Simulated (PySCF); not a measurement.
# IrCl₆ (-3): ligand-field states, part 2 of 3

PySCF 2.14.0. Atoms count from 0.

### Step 4. Ligand-field states: state-averaged CASSCF (axial bond length × 0.95) in water

The job: settings as JSON, then the geometry in Å.

```
{"job": {"kind": "lf", "basis": {"metal": "x2c-TZVPall", "ligand": "x2c-SVPall"}, "nevpt": true, "solvent": "water", "reuse": true}, "charge": -3, "metal": "Ir", "open_shell": "d6"}
Ir     0.000000     0.000000     0.000000
Cl     0.000000     0.000000     2.270500
Cl     0.000000     0.000000    -2.270500
Cl     2.390000     0.000000     0.000000
Cl    -2.390000     0.000000     0.000000
Cl     0.000000     2.390000     0.000000
Cl    -0.000000    -2.390000     0.000000
```

Method: state-averaged CASSCF of the metal d shell, SC-NEVPT2 on the averaged canonical orbitals, state-interaction spin-orbit coupling.

What it wrote:

```text
basis functions 189, electrons 182, active (6e, 5o)
start from the orbitals of the previous structure
stage 1: DIIS on the effective Fock matrix, level shift 0.30
cycle   1  E = -20590.3395165273  dE = -2.059e+04  max|g| = 3.015e+01
cycle   2  E = -20591.4576379382  dE = -1.118e+00  max|g| = 2.397e-01
cycle   3  E = -20591.4884338463  dE = -3.080e-02  max|g| = 5.758e-02
cycle   4  E = -20591.4922468320  dE = -3.813e-03  max|g| = 2.959e-02
cycle   5  E = -20591.4930449587  dE = -7.981e-04  max|g| = 1.439e-02
cycle   6  E = -20591.4932440769  dE = -1.991e-04  max|g| = 7.198e-03
cycle   7  E = -20591.4933075040  dE = -6.343e-05  max|g| = 4.259e-03
cycle   8  E = -20591.4933373617  dE = -2.986e-05  max|g| = 1.879e-03
cycle   9  E = -20591.4933449441  dE = -7.582e-06  max|g| = 1.012e-03
cycle  10  E = -20591.4933461738  dE = -1.230e-06  max|g| = 5.705e-04
cycle  11  E = -20591.4933465119  dE = -3.381e-07  max|g| = 3.249e-04
cycle  12  E = -20591.4933465813  dE = -6.938e-08  max|g| = 1.783e-04
cycle  13  E = -20591.4933466106  dE = -2.928e-08  max|g| = 9.773e-05
cycle  14  E = -20591.4933466202  dE = -9.677e-09  max|g| = 5.188e-05
cycle  15  E = -20591.4933466229  dE = -2.670e-09  max|g| = 2.739e-05
cycle  16  E = -20591.4933466236  dE = -7.021e-10  max|g| = 1.418e-05
cycle  17  E = -20591.4933466238  dE = -1.892e-10  max|g| = 7.319e-06
converged average energy = -20591.4933466238

 mult deg   label        CASSCF/cm-1   NEVPT2/cm-1
   1   1   1A1g                0.0           0.0
   3   1   3A2g            14029.3       20505.3
   3   2   3Eg             15644.7       21396.4
   1   1   1A2g            19178.3       25315.0
   3   2   3Eg             20912.8       26519.9
   1   2   1Eg             21589.6       27078.8
   3   1   3B2g            23482.8       29412.6
   1   2   1Eg             28426.0       32862.1
   1   1   1B2g            32893.5       37868.9
   5   1   5B2g            25889.6       37873.4
   5   2   5Eg             26041.7       38589.2
   3   2   3Eg             35588.2       46024.7
   3   1   3B2g            38532.6       48804.2
   3   1   3A2g            39850.0       50221.8
   3   2   3Eg             39694.7       50420.7
   3   2   3Eg             41363.3       51937.2
   1   1   1A1g            41597.4       52033.1
   3   1   3A1g            41909.3       52214.5
   3   1   3A2g            42474.0       52262.4
   3   1   3B2g            44040.9       52582.7
   3   1   3B1g            42746.3       53560.6
   3   2   3Eg             44210.0       53627.4
   1   2   1Eg             43570.7       53780.0
   1   1   1B2g            45616.1       54772.5
   1   1   1A1g            47225.1       56573.7
   1   2   1Eg             48079.7       57052.5
   1   1   1B1g            47750.7       57270.2
   3   1   3A2g            50976.0       58055.8
   1   1   1B1g            50416.7       58974.2
   1   1   1B2g            50980.4       59247.3
   1   1   1A2g            51094.1       59693.0
   1   2   1Eg             52456.7       61239.8
   5   1   5B1g            47456.1       63155.2
   3   1   3B1g            53378.3       63434.3
   3   2   3Eg             57368.9       64747.2
   1   1   1B2g            59039.8       66296.4
   1   1   1B1g            58171.4       66297.8
   1   1   1A1g            58691.3       66640.2
   5   1   5A1g            51899.4       67566.6
   1   2   1Eg             64478.8       72764.1
   3   1   3B1g            60286.9       74075.2
   1   1   1B1g            66331.8       76091.3
   1   1   1A1g            67894.8       76461.0
   3   1   3A2g            62865.4       76825.4
   3   1   3A1g            63731.4       77636.0
   3   2   3Eg             64072.9       77923.4
   3   1   3A1g            65924.2       79398.6
   3   1   3B1g            68288.4       80277.0
   3   1   3B2g            66660.1       80307.9
   3   2   3Eg             67108.3       80484.6
   1   2   1Eg             70466.1       82137.3
   3   1   3A1g            70180.9       82896.9
   1   1   1A1g            73080.8       83621.9
   1   1   1B1g            71681.3       83710.7
   3   1   3B1g            72943.6       83894.1
   1   1   1A2g            72679.1       84404.3
   1   1   1A1g            79443.2       85563.7
   1   1   1B2g            73513.4       85745.2
   1   2   1Eg             75343.3       86838.7
   1   1   1B1g            81745.3       87814.9

spin-orbit levels / cm-1
      0.00  x1  1A1g 0.90 3Eg 0.05 3A2g 0.04
  18081.48  x1  3Eg 0.49 3A2g 0.40 3Eg 0.04
  19131.12  x1  3Eg 0.71 1A2g 0.15 3Eg 0.06
  19339.67  x2  3A2g 0.55 3Eg 0.32 1Eg 0.05
  22043.83  x1  3Eg 0.53 3Eg 0.31 3B2g 0.09
  22459.12  x1  3Eg 0.68 3Eg 0.23
  23269.54  x2  3Eg 0.37 3Eg 0.21 3A2g 0.11
  24697.17  x1  3A2g 0.47 3Eg 0.32 1A1g 0.08
  25238.03  x2  3A2g 0.26 3Eg 0.22 3Eg 0.22
  26798.52  x1  3Eg 0.44 3Eg 0.38 3B2g 0.12
  27425.48  x1  1A2g 0.57 3Eg 0.20 3Eg 0.17
  27587.32  x1  3Eg 0.67 3Eg 0.25 5Eg 0.03
  29346.19  x1  3Eg 0.85 5Eg 0.05
  29823.51  x2  1Eg 0.52 3Eg 0.35 5Eg 0.03
  29879.55  x1  3Eg 0.70 1A2g 0.23 5Eg 0.04
  32001.74  x2  3B2g 0.65 1Eg 0.12 3Eg 0.09
  32410.12  x1  3B2g 0.71 3Eg 0.24
  34558.12  x2  1Eg 0.83
  37116.73  x1  5Eg 0.45 5B2g 0.43 3B1g 0.04
  37303.30  x2  5Eg 0.49 5B2g 0.36 3B2g 0.05
  39070.03  x1  1B2g 0.85 3Eg 0.04
  39697.04  x1  5B2g 0.69 5Eg 0.24
  39724.10  x1  5B2g 0.70 5Eg 0.21
  40267.54  x2  5Eg 0.71 5B2g 0.19 3B2g 0.04
  40520.19  x1  5Eg 0.88 3B2g 0.04 3Eg 0.03
  42506.90  x1  5B2g 0.47 5Eg 0.43
  42621.83  x2  5Eg 0.61 5B2g 0.28
  42719.62  x2  5Eg 0.78 5B2g 0.08 3A2g 0.04
  42784.23  x1  5Eg 0.65 5B2g 0.20 3Eg 0.04
  42870.91  x1  5Eg 0.62 5B2g 0.18 3Eg 0.04
```

Wall time 25 s (1 thread of Arm Neoverse V2, shared host); peak memory 0.61 GiB.

Warnings kept with the result: strongly covalent, metal-shell active space is small for this complex.

In short:

```csv
quantity,value
spin-orbit constant ζ,3546 cm⁻¹
```

Powder susceptibility:

```csv
T (K),χT (cm³ K/mol),μ(eff)
2,0.000,0.03
20,0.001,0.10
100,0.007,0.23
300,0.020,0.40
```

### Step 5. Ligand-field states: state-averaged CASSCF (axial bond length × 1.05) in water

The job, as its differences from that of step 4:

```diff
@@ -2,4 +2,4 @@
 Ir     0.000000     0.000000     0.000000
-Cl     0.000000     0.000000     2.270500
-Cl     0.000000     0.000000    -2.270500
+Cl     0.000000     0.000000     2.509500
+Cl     0.000000     0.000000    -2.509500
 Cl     2.390000     0.000000     0.000000
```

Level: state-averaged CASSCF of the metal d shell, SC-NEVPT2 on the averaged canonical orbitals, state-interaction spin-orbit coupling.

What it wrote:

```text
basis functions 189, electrons 182, active (6e, 5o)
start from the orbitals of the previous structure
stage 1: DIIS on the effective Fock matrix, level shift 0.30
cycle   1  E = -20589.8072713423  dE = -2.059e+04  max|g| = 3.032e+01
cycle   2  E = -20591.4677396411  dE = -1.660e+00  max|g| = 3.237e-01
cycle   3  E = -20591.5341093912  dE = -6.637e-02  max|g| = 1.143e-01
cycle   4  E = -20591.5447152381  dE = -1.061e-02  max|g| = 5.968e-02
cycle   5  E = -20591.5472831304  dE = -2.568e-03  max|g| = 3.086e-02
cycle   6  E = -20591.5480425233  dE = -7.594e-04  max|g| = 1.635e-02
cycle   7  E = -20591.5482936291  dE = -2.511e-04  max|g| = 7.673e-03
cycle   8  E = -20591.5483703306  dE = -7.670e-05  max|g| = 4.301e-03
cycle   9  E = -20591.5483892647  dE = -1.893e-05  max|g| = 2.431e-03
cycle  10  E = -20591.5483943335  dE = -5.069e-06  max|g| = 1.375e-03
...
cycle  28  E = -20591.5483958757  dE =  4.804e-08  max|g| = 1.569e-04
cycle  29  E = -20591.5483957952  dE =  8.051e-08  max|g| = 2.019e-04
cycle  30  E = -20591.5483956424  dE =  1.528e-07  max|g| = 2.529e-04
cycle  31  E = -20591.5483953770  dE =  2.654e-07  max|g| = 4.427e-04
cycle  32  E = -20591.5483949090  dE =  4.679e-07  max|g| = 4.312e-04
cycle  33  E = -20591.5483940907  dE =  8.184e-07  max|g| = 7.950e-04
cycle  34  E = -20591.5483926597  dE =  1.431e-06  max|g| = 9.982e-04
cycle  35  E = -20591.5483901479  dE =  2.512e-06  max|g| = 1.395e-03
stage 2: quasi-Newton rotations from the point of smallest gradient
cycle  37  E = -20591.5483960050  dE = -1.453e-08  max|g| = 1.745e-05
cycle  38  E = -20591.5483960062  dE = -1.204e-09  max|g| = 7.475e-06
converged average energy = -20591.5483960062

 mult deg   label        CASSCF/cm-1   NEVPT2/cm-1
   1   1   1A1g                0.0           0.0
   3   2   3Eg             10503.5       16897.4
   3   1   3B2g            14051.1       19607.3
   3   1   3A2g            14441.2       20900.9
   1   2   1Eg             16232.6       22301.8
   3   2   3Eg             18544.4       24962.9
   1   1   1A2g            19529.8       25614.9
   1   1   1B2g            22701.7       27265.1
   5   2   5Eg             17940.3       30671.8
   5   1   5B2g            18053.6       31134.7
   1   2   1Eg             27464.4       33056.5
   3   1   3A2g            27479.6       38309.6
   3   2   3Eg             30323.0       41235.7
   3   1   3B2g            31997.6       43337.8
   3   2   3Eg             32348.4       43354.3
   3   2   3Eg             33928.6       44451.8
   3   1   3B2g            35515.3       45274.9
   1   1   1B1g            35096.4       45470.9
   3   1   3B1g            34548.5       45495.4
   3   1   3A2g            34684.0       46017.8
   1   1   1B2g            35505.7       46185.2
   3   2   3Eg             36714.7       46202.6
   3   1   3A1g            35158.7       46514.6
   1   1   1A1g            37497.2       47929.0
   1   2   1Eg             38173.1       48249.9
   1   2   1Eg             41621.8       50813.2
   1   1   1B2g            42728.3       51809.3
   5   1   5A1g            35804.8       52117.4
   1   1   1A1g            42078.7       52179.1
   1   1   1A2g            42965.4       52979.2
   1   1   1B1g            43471.5       52999.0
   1   2   1Eg             44894.9       53976.4
   3   2   3Eg             45991.2       54354.5
   3   1   3B1g            45198.2       56466.1
   5   1   5B1g            40066.0       56550.5
   1   1   1A1g            50013.5       58456.0
   3   1   3A2g            51073.3       60356.4
   1   1   1B1g            51700.5       61316.9
   1   2   1Eg             53491.5       62518.1
   3   1   3A1g            49165.2       63628.1
   1   1   1A1g            56041.2       66490.3
   3   2   3Eg             52308.7       66608.8
   3   1   3B2g            53289.6       67534.1
   3   1   3B1g            53181.0       67739.5
   3   1   3A1g            54061.8       68012.5
   1   1   1B2g            56664.7       68709.7
   3   1   3A2g            56057.6       69523.7
   3   2   3Eg             55956.0       70242.0
   3   1   3B1g            57814.9       70600.2
   1   1   1B1g            59610.6       70682.5
   1   1   1B2g            61719.0       70686.4
   3   1   3A1g            59125.8       72580.9
   1   2   1Eg             60520.7       72963.2
   3   1   3B1g            62924.5       73845.1
   1   1   1B1g            61498.1       74120.3
   1   1   1A1g            62716.0       74751.3
   1   1   1A1g            70391.1       76277.9
   1   2   1Eg             64684.0       76626.7
   1   1   1A2g            64190.1       76682.9
   3   2   3Eg             67703.2       78383.8

spin-orbit levels / cm-1
      0.00  x1  1A1g 0.86 3Eg 0.09 3A2g 0.03
  14432.41  x1  3Eg 0.72 3B2g 0.19 5Eg 0.06
  15640.68  x1  3Eg 0.87 1B2g 0.05 5Eg 0.04
  15687.83  x2  3Eg 0.54 3B2g 0.23 1Eg 0.11
  18750.47  x1  3A2g 0.41 3Eg 0.23 3Eg 0.23
  19600.97  x1  3Eg 0.62 3Eg 0.18 5B2g 0.09
  19653.62  x2  3A2g 0.50 3Eg 0.14 3Eg 0.10
  21595.65  x1  3Eg 0.52 5Eg 0.11 3A2g 0.11
  22137.10  x1  3Eg 0.42 3Eg 0.29 1A2g 0.20
  22462.31  x2  3B2g 0.45 3Eg 0.24 3A2g 0.18
  22846.89  x1  3B2g 0.71 3Eg 0.22
  24965.01  x2  1Eg 0.55 3B2g 0.17 3A2g 0.09
  26280.39  x1  3Eg 0.50 3A2g 0.30 5B2g 0.09
  27466.29  x2  3Eg 0.51 1Eg 0.16 5B2g 0.13
  27468.43  x1  3Eg 0.54 5B2g 0.16 5Eg 0.13
  28962.33  x1  3Eg 0.90 3B2g 0.03
  28988.03  x1  1A2g 0.62 3Eg 0.19 5B2g 0.09
  29252.52  x1  1B2g 0.71 5B2g 0.07 3Eg 0.06
  30466.71  x2  5Eg 0.64 3Eg 0.12 5B2g 0.12
  30990.81  x1  5Eg 0.43 3Eg 0.35 5B2g 0.13
  32954.17  x1  5Eg 0.88
  33103.00  x2  5Eg 0.71 5B2g 0.14 3Eg 0.05
  33632.83  x1  5Eg 0.48 5B2g 0.34 3Eg 0.12
  33665.51  x1  5B2g 0.45 5Eg 0.37 3Eg 0.10
  34394.92  x2  1Eg 0.78 5Eg 0.05 3B2g 0.04
  35728.48  x2  5Eg 0.56 5B2g 0.28
  35759.65  x1  5B2g 0.58 5Eg 0.29 3Eg 0.04
  35899.58  x1  5B2g 0.40 5Eg 0.40 3Eg 0.07
  36031.56  x2  5Eg 0.56 5B2g 0.23 3A2g 0.08
  36255.95  x1  5Eg 0.40 5B2g 0.32 3Eg 0.06
```

Wall time 40 s (1 thread of Arm Neoverse V2, shared host); peak memory 0.62 GiB.

Warnings kept with the result: strongly covalent, metal-shell active space is small for this complex.

From this job:

```csv
quantity,value
spin-orbit constant ζ,3608 cm⁻¹
```

Powder susceptibility:

```csv
T (K),χT (cm³ K/mol),μ(eff)
2,0.000,0.04
20,0.002,0.12
100,0.009,0.27
300,0.027,0.46
```

[end of part 2 of 3]
